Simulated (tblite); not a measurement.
# C3H2BrCl (SMILES ClC1=CC1Br): a chain of runs

Wanted: a structure relaxation (GFN1-xTB), then the harmonic vibrations, then the response to a field, then energy and one-electron properties of C3H2BrCl. 

The calculation is run with tblite 0.8.0.

7 further runs of the same task are left out: 7 set aside as unsound or not needed.

## 1. The system as given

C3H2BrCl: 7 atoms, total charge 0, spin state singlet. As SMILES, `ClC1=CC1Br`. The coordinates come from a GFN2-xTB relaxation. The run starts from this shape.

Bond lengths: Cl1–C2 1.667 Å, C2–C3 1.309 Å, C2–C4 1.482 Å, C3–C4 1.494 Å, C4–Br5 1.963 Å, C3–H6 1.061 Å, C4–H7 1.081 Å. Some angles: Cl1–C2–C3 151.4°, Cl1–C2–C4 144.2°, C3–C2–C4 64.4°, C2–C3–C4 63.4°, C2–C4–C3 52.2°, C2–C4–Br5 119.7°, C3–C4–Br5 119.8°, C2–C3–H6 151.4°, C4–C3–H6 145.1°, C2–C4–H7 123.5°.

## 2. A geometry optimisation at GFN1-xTB (run 1)

calc.py reads:

```python
import json
import numpy as np
from ase import Atoms
from ase.units import Bohr
from tblite.ase import TBLite
from ase.units import kcal, mol as mol_
from ase.units import Debye
from ase.optimize import BFGS

mol = Atoms(["Cl", "C", "C", "C", "Br", "H", "H"], positions=Bohr * np.array([
    [-3.451944, -2.735284, 1.658083],
    [-0.893179, -1.128204, 0.765830],
    [1.416501, -0.332686, 1.152884],
    [0.171398, 0.516481, -1.234142],
    [-1.009832, 4.018975, -1.555963],
    [3.056424, -0.177880, 2.297548],
    [0.710650, -0.161402, -3.084222],
]))
start = mol.get_positions()

mol.calc = TBLite(method="GFN1-xTB", charge=0, accuracy=0.1, verbosity=0)
opt = BFGS(mol, trajectory="opt.traj", logfile="-")
done = opt.run(fmax=0.005, steps=500)
print("converged:", done, "after", opt.nsteps, "steps")
print(f"Energy: {mol.get_potential_energy() / (kcal / mol_):.6f} kcal/mol")
print(f"Dipole: {np.linalg.norm(mol.get_dipole_moment()) / Debye:.4f} D")
for a, q in zip(mol, mol.get_charges()):
    print(f"{a.symbol}{a.index + 1} {q:+.4f}")
print("Final positions (angstrom):")
for a in mol:
    print(f"{a.symbol:<2} {a.x:12.6f} {a.y:12.6f} {a.z:12.6f}")
print(f"largest displacement {np.linalg.norm(mol.positions - start, axis=1).max():.4f} angstrom")
json.dump(dict(energy=mol.get_potential_energy(), forces=mol.get_forces().tolist(), dipole=mol.get_dipole_moment().tolist(), charges=mol.get_charges().tolist(),
               symbols=mol.get_chemical_symbols(), start=start.tolist(), final=mol.positions.tolist(), success=bool(done)), open("results.json", "w"))
```

Command:

```
python calc.py
```

Standard output:

```text
Step     Time          Energy          fmax
BFGS:    0 hh:mm:ss     -420.460077        0.375405
BFGS:    1 hh:mm:ss     -420.462005        0.509837
BFGS:    2 hh:mm:ss     -420.464648        0.156536
BFGS:    3 hh:mm:ss     -420.465522        0.096199
BFGS:    4 hh:mm:ss     -420.466097        0.076819
BFGS:    5 hh:mm:ss     -420.466503        0.044530
BFGS:    6 hh:mm:ss     -420.466629        0.028465
BFGS:    7 hh:mm:ss     -420.466659        0.016296
BFGS:    8 hh:mm:ss     -420.466677        0.014660
BFGS:    9 hh:mm:ss     -420.466697        0.013722
BFGS:   10 hh:mm:ss     -420.466709        0.009371
BFGS:   11 hh:mm:ss     -420.466714        0.005684
BFGS:   12 hh:mm:ss     -420.466716        0.004753
converged: True after 12 steps
Energy: -9696.192899 kcal/mol
Dipole: 2.0261 D
Cl1 -0.0437
C2 +0.1049
C3 -0.0736
C4 +0.0318
Br5 -0.1100
H6 +0.0650
H7 +0.0256
Final positions (angstrom):
Cl    -1.824768    -1.446304     0.882181
C     -0.472608    -0.593390     0.391014
C      0.747104    -0.173493     0.603071
C      0.086985     0.284002    -0.655707
Br    -0.538560     2.128787    -0.814471
H      1.617898    -0.096918     1.217565
H      0.383959    -0.102683    -1.623644
largest displacement 0.0208 angstrom
```

It took 0.54 s on 1 thread of Arm Neoverse V2, shared host.

Step by step:

```tsv
step	energy from the first frame kept (eV)	largest force (eV/Å)
0	0.0000	0.3754
1	-0.0019	0.5098
2	-0.0046	0.1565
3	-0.0054	0.0962
4	-0.0060	0.0768
5	-0.0064	0.0445
6	-0.0066	0.0285
7	-0.0066	0.0163
8	-0.0066	0.0147
9	-0.0066	0.0137
10	-0.0066	0.0094
11	-0.0066	0.0057
12	-0.0066	0.0048
```

After the run. Bond lengths: Cl1–C2 1.672 Å, C2–C3 1.307 Å, C2–C4 1.476 Å, C3–C4 1.493 Å, C4–Br5 1.954 Å, C3–H6 1.069 Å, C4–H7 1.084 Å. Some angles: Cl1–C2–C3 150.5°, Cl1–C2–C4 144.9°, C3–C2–C4 64.6°, C2–C3–C4 63.2°, C2–C4–C3 52.2°, C2–C4–Br5 119.8°, C3–C4–Br5 119.9°, C2–C3–H6 151.2°, C4–C3–H6 145.4°, C2–C4–H7 121.7°.

## 3. The harmonic vibrations at GFN1-xTB (run 2)

molecule.xyz reads:

```xyz
7

Cl    -1.824768    -1.446304     0.882181
C     -0.472608    -0.593390     0.391014
C      0.747104    -0.173493     0.603071
C      0.086985     0.284002    -0.655707
Br    -0.538560     2.128787    -0.814471
H      1.617898    -0.096918     1.217565
H      0.383959    -0.102683    -1.623644
```

script.py reads:

```python
"""GFN1-xTB harmonic vibrations with ASE"""
import json
import numpy as np
from ase.io import read
from tblite.ase import TBLite
from ase.units import kJ, mol as mol_
from ase.units import Debye
from ase.vibrations import Vibrations
from ase.thermochemistry import IdealGasThermo

molecule = read("molecule.xyz")
start = molecule.get_positions()

molecule.calc = TBLite(method="GFN1-xTB", charge=0, accuracy=0.01, verbosity=0)
print(f"Energy: {molecule.get_potential_energy() / (kJ / mol_):.6f} kJ/mol")
print(f"Dipole: {np.linalg.norm(molecule.get_dipole_moment()) / Debye:.4f} D")
for a, q in zip(molecule, molecule.get_charges()):
    print(f"{a.symbol}{a.index + 1} {q:+.4f}")
vib = Vibrations(molecule, delta=0.005, nfree=2)
vib.run()
vib.summary()
nvib = 3 * len(molecule) - 6
keep = np.sort(np.argsort(np.abs(vib.get_energies()))[-nvib:])  # drop translations and rotations, keep imaginary modes
hnu = vib.get_energies()[keep]
thermo = IdealGasThermo(vib_energies=hnu, potentialenergy=molecule.get_potential_energy(), atoms=molecule, geometry="nonlinear",
                        symmetrynumber=1, spin=0.0, ignore_imag_modes=True)
G = thermo.get_gibbs_energy(temperature=700.0, pressure=100000.0)
H, S = thermo.get_enthalpy(700.0, verbose=False), thermo.get_entropy(700.0, 100000.0, verbose=False)
json.dump(dict(energy=molecule.get_potential_energy(), forces=molecule.get_forces().tolist(), dipole=molecule.get_dipole_moment().tolist(), charges=molecule.get_charges().tolist(),
               symbols=molecule.get_chemical_symbols(), start=start.tolist(), final=molecule.positions.tolist(), hnu=[[e.real, e.imag] for e in hnu], G=G, H=H, S=S, zpe=thermo.get_ZPE_correction()), open("results.json", "w"))
```

Command:

```
python script.py
```

Standard output:

```text
Energy: -40568.871089 kJ/mol
Dipole: 2.0261 D
Cl1 -0.0437
C2 +0.1049
C3 -0.0736
C4 +0.0318
Br5 -0.1100
H6 +0.0650
H7 +0.0256
---------------------
  #    meV     cm^-1
---------------------
  0    0.3i      2.8i
  1    0.0i      0.0i
  2    0.0i      0.0i
  3    0.0       0.0
  4    0.3       2.3
  5    0.5       4.0
  6   12.8     103.2
  7   35.3     285.1
  8   38.2     307.8
  9   53.4     430.9
 10   73.0     589.0
 11   75.6     609.7
 12   84.0     677.8
 13  110.8     893.4
 14  120.8     973.9
 15  126.2    1018.0
 16  148.6    1198.8
 17  151.8    1224.4
 18  225.1    1815.5
 19  381.1    3074.1
 20  400.8    3232.9
---------------------
Zero-point energy: 1.019 eV
Enthalpy components at T = 700.00 K:
===============================
Enthalpy components at T = 700.00 K:
===============================
E_pot               -420.467 eV
E_ZPE                  1.019 eV
Cv_trans (0->T)        0.090 eV
Cv_rot (0->T)          0.090 eV
Cv_vib (0->T)          0.360 eV
-------------------------------
U                   -418.907 eV
===============================
(C_v -> C_p)           0.060 eV
-------------------------------
H                   -418.847 eV
===============================

Entropy components at T = 700.00 K and P = 100000.0 Pa:
=================================================
{"":15s}{"S":13s}     {"T*S:13s}
S_trans (1 bar)    0.0019626 eV/K        1.374 eV
S_rot              0.0013346 eV/K        0.934 eV
S_elec             0.0000000 eV/K        0.000 eV
S_vib              0.0009779 eV/K        0.685 eV
S (1 bar -> P)    -0.0000000 eV/K       -0.000 eV
-------------------------------------------------
S                  0.0042752 eV/K        2.993 eV
=================================================

Free energy components at T = 700.00 K and P = 100000.0 Pa:
=======================
    H       -418.847 eV
 -T*S         -2.993 eV
-----------------------
    G       -421.840 eV
=======================
```

Wall time 0.96 s (1 thread of Arm Neoverse V2, shared host).

## 4. The response to a field at GFN1-xTB (run 3)

geom.xyz reads:

```xyz
7
start geometry
Cl    -1.824768    -1.446304     0.882181
C     -0.472608    -0.593390     0.391014
C      0.747104    -0.173493     0.603071
C      0.086985     0.284002    -0.655707
Br    -0.538560     2.128787    -0.814471
H      1.617898    -0.096918     1.217565
H      0.383959    -0.102683    -1.623644
```

calc.py reads:

```python
import json
import numpy as np
from tblite.interface import Calculator
from tblite.library import ffi
from tblite.interface import symbols_to_numbers

symbols = list(map(str, np.loadtxt("geom.xyz", skiprows=2, usecols=0, dtype=str, ndmin=1)))
numbers = np.array(symbols_to_numbers(symbols))
positions = np.loadtxt("geom.xyz", skiprows=2, usecols=(1, 2, 3), ndmin=2) / 0.529177210903

def dipole(field):
    xtb = Calculator("GFN1-xTB", numbers, positions, charge=0, uhf=0)
    xtb.set("verbosity", 0)
    xtb.set("accuracy", 0.01)
    xtb.add("electric-field", ffi.new("double[3]", list(field)))
    return xtb.singlepoint()

F = 0.0005  # field step, atomic units
wfn = dipole([0.0, 0.0, 0.0])
alpha = np.array([(dipole(F * v).get('dipole') - dipole(-F * v).get('dipole')) / (2 * F) for v in np.eye(3)])
print(f"E = {wfn.get('energy'):.8f} Eh")
print("polarizability tensor (bohr^3)")
for row in alpha:
    print("".join(f"{v:12.4f}" for v in row))
w = np.linalg.eigvalsh((alpha + alpha.T) / 2)
print("principal values", np.round(w, 3), " isotropic %.3f" % w.mean())
out = {k: np.asarray(wfn.get(k)).tolist() for k in ("energy", "gradient", "charges", "dipole", "orbital-energies", "orbital-occupations")}
out.update(symbols=symbols, positions=(positions * 0.529177210903).tolist(), alpha=alpha.tolist())
json.dump(out, open("results.json", "w"))
```

Command:

```
python calc.py
```

Standard output:

```text
E = -15.45186695 Eh
polarizability tensor (bohr^3)
     87.4097     11.2652     -3.2196
     11.2656     87.1704    -11.9994
     -3.2195    -11.9985     66.3094
principal values [ 60.706  78.253 101.931]  isotropic 80.297
```

It took 0.14 s on 1 thread of Arm Neoverse V2, shared host.

## 5. The charge distribution at GFN1-xTB (run 4)

molecule.xyz is that of step 3.

calc.py reads:

```python
import json
import numpy as np
from tblite.interface import Calculator
from tblite.interface import symbols_to_numbers

symbols = list(map(str, np.loadtxt("molecule.xyz", skiprows=2, usecols=0, dtype=str, ndmin=1)))
numbers = np.array(symbols_to_numbers(symbols))
positions = np.loadtxt("molecule.xyz", skiprows=2, usecols=(1, 2, 3), ndmin=2) / 0.529177210903

calculator = Calculator("GFN1-xTB", numbers, positions, charge=0, uhf=0)
calculator.set("verbosity", 0)
calculator.add("bond-orders")
calculator.add("molecular-multipoles")
wfn = calculator.singlepoint()

thr = 0.2
print(f"total energy: {wfn.get('energy') * 627.5095:.8f} kcal/mol")
eps = np.atleast_2d(wfn.get("orbital-energies")) * 27.211386
occ = np.atleast_2d(wfn.get("orbital-occupations"))
filled = occ.sum(axis=0) if eps.shape[0] == 1 else occ[0]
homo = np.nonzero(filled > 0.5)[0].max()
print("  MO   occupation   energy/eV")
for i in range(max(0, homo - 4), min(eps.shape[1], homo + 5)):
    print(f"{i + 1:4d} {filled[i]:10.4f} {eps[0, i]:12.4f}")
mu = wfn.get("dipole") * 2.541746
print(f"dipole: {np.linalg.norm(mu):.4f} D, components " + " ".join(f"{c:.4f}" for c in mu))
q = wfn.get("charges")
print("atom     charge    atomic energy/Eh")
for i, (s, e) in enumerate(zip(symbols, wfn.get("energies"))):
    print(f"{s:<2}{i + 1:<3} {q[i]:9.4f} {e:14.6f}")
bo = wfn.get("bond-orders")
bo = bo[..., 0] if bo.ndim == 3 else bo
print("Wiberg-Mayer bond orders above {}:".format(thr))
for i in range(len(symbols)):
    for k in range(i):
        if bo[i, k] > thr:
            print(f"  {symbols[k]}{k + 1}-{symbols[i]}{i + 1}  {bo[i, k]:.3f}")
print("traceless quadrupole (xx xy yy xz yz zz, e bohr^2):", np.round(wfn.get("quadrupole"), 4))
out = {k: np.asarray(wfn.get(k)).tolist() for k in ("energy", "gradient", "charges", "dipole", "orbital-energies", "orbital-occupations", "bond-orders", "energies", "quadrupole")}
out.update(symbols=symbols, positions=(positions * 0.529177210903).tolist())
json.dump(out, open("results.json", "w"))
```

Command:

```
python calc.py
```

Standard output:

```text
total energy: -9696.19330225 kcal/mol
  MO   occupation   energy/eV
  10     2.0000     -13.3353
  11     2.0000     -12.5049
  12     2.0000     -11.5917
  13     2.0000     -11.4195
  14     2.0000     -11.2382
  15     0.0000      -7.1573
  16     0.0000      -6.2759
  17     0.0000      -5.4564
  18     0.0000      -3.4082
dipole: 2.0262 D, components 1.0859 -1.6618 0.4060
atom     charge    atomic energy/Eh
Cl1     -0.0437      -4.274054
C 2      0.1049      -2.046011
C 3     -0.0736      -2.093309
C 4      0.0318      -2.090728
Br5     -0.1100      -3.921958
H 6      0.0650      -0.508945
H 7      0.0256      -0.516861
Wiberg-Mayer bond orders above 0.2:
  Cl1-C2  1.057
  C2-C3  1.839
  C2-C4  0.976
  C3-C4  0.957
  C4-Br5  0.925
  C3-H6  0.969
  C4-H7  0.982
traceless quadrupole (xx xy yy xz yz zz, e bohr^2): [ 1.283   1.3223 -2.869   1.4455  4.7273  1.5861]
```

Run time: 0.12 s. Hardware: 1 thread of Arm Neoverse V2, shared host.

Atomic charges (e):

```tsv
atom	Mulliken
Cl1	-0.044
C2	+0.105
C3	-0.074
C4	+0.032
Br5	-0.110
H6	+0.065
H7	+0.026
```

## 6. Results

```
                                                                             quantity             value
                                             run 1, GFN1-xTB: total energy at the end      -15.45187 Eh
                                                       run 1, GFN1-xTB: dipole moment            2.03 D
                                            run 2, GFN1-xTB: largest force on an atom        0.005 eV/Å
                                          run 2, GFN1-xTB: lowest harmonic wavenumber          103 cm⁻¹
                                         run 2, GFN1-xTB: highest harmonic wavenumber         3233 cm⁻¹
                                                   run 2, GFN1-xTB: zero-point energy       98.3 kJ/mol
run 2, GFN1-xTB: ideal-gas entropy at 700 K and 100000 Pa (symmetry number 1 as used)  98.6 cal/(mol K)
                                                         run 3, GFN1-xTB: HOMO energy         -11.24 eV
                                                         run 3, GFN1-xTB: LUMO energy          -7.16 eV
                                                       run 3, GFN1-xTB: HOMO–LUMO gap           4.08 eV
                                          run 3, GFN1-xTB: mean static polarisability        80.3 bohr³
```

**Reading.** The optimisation (run 1, GFN1-xTB) took 12 steps and changed the energy by -0.007 eV. Mulliken charges (run 1, GFN1-xTB) run from -0.11 on Br5 to +0.10 on C2. All 15 modes (run 2, GFN1-xTB) are real, so the shape is a minimum at this level. Mulliken charges (run 2, GFN1-xTB) run from -0.11 on Br5 to +0.10 on C2. Mulliken charges (run 3, GFN1-xTB) run from -0.11 on Br5 to +0.10 on C2.
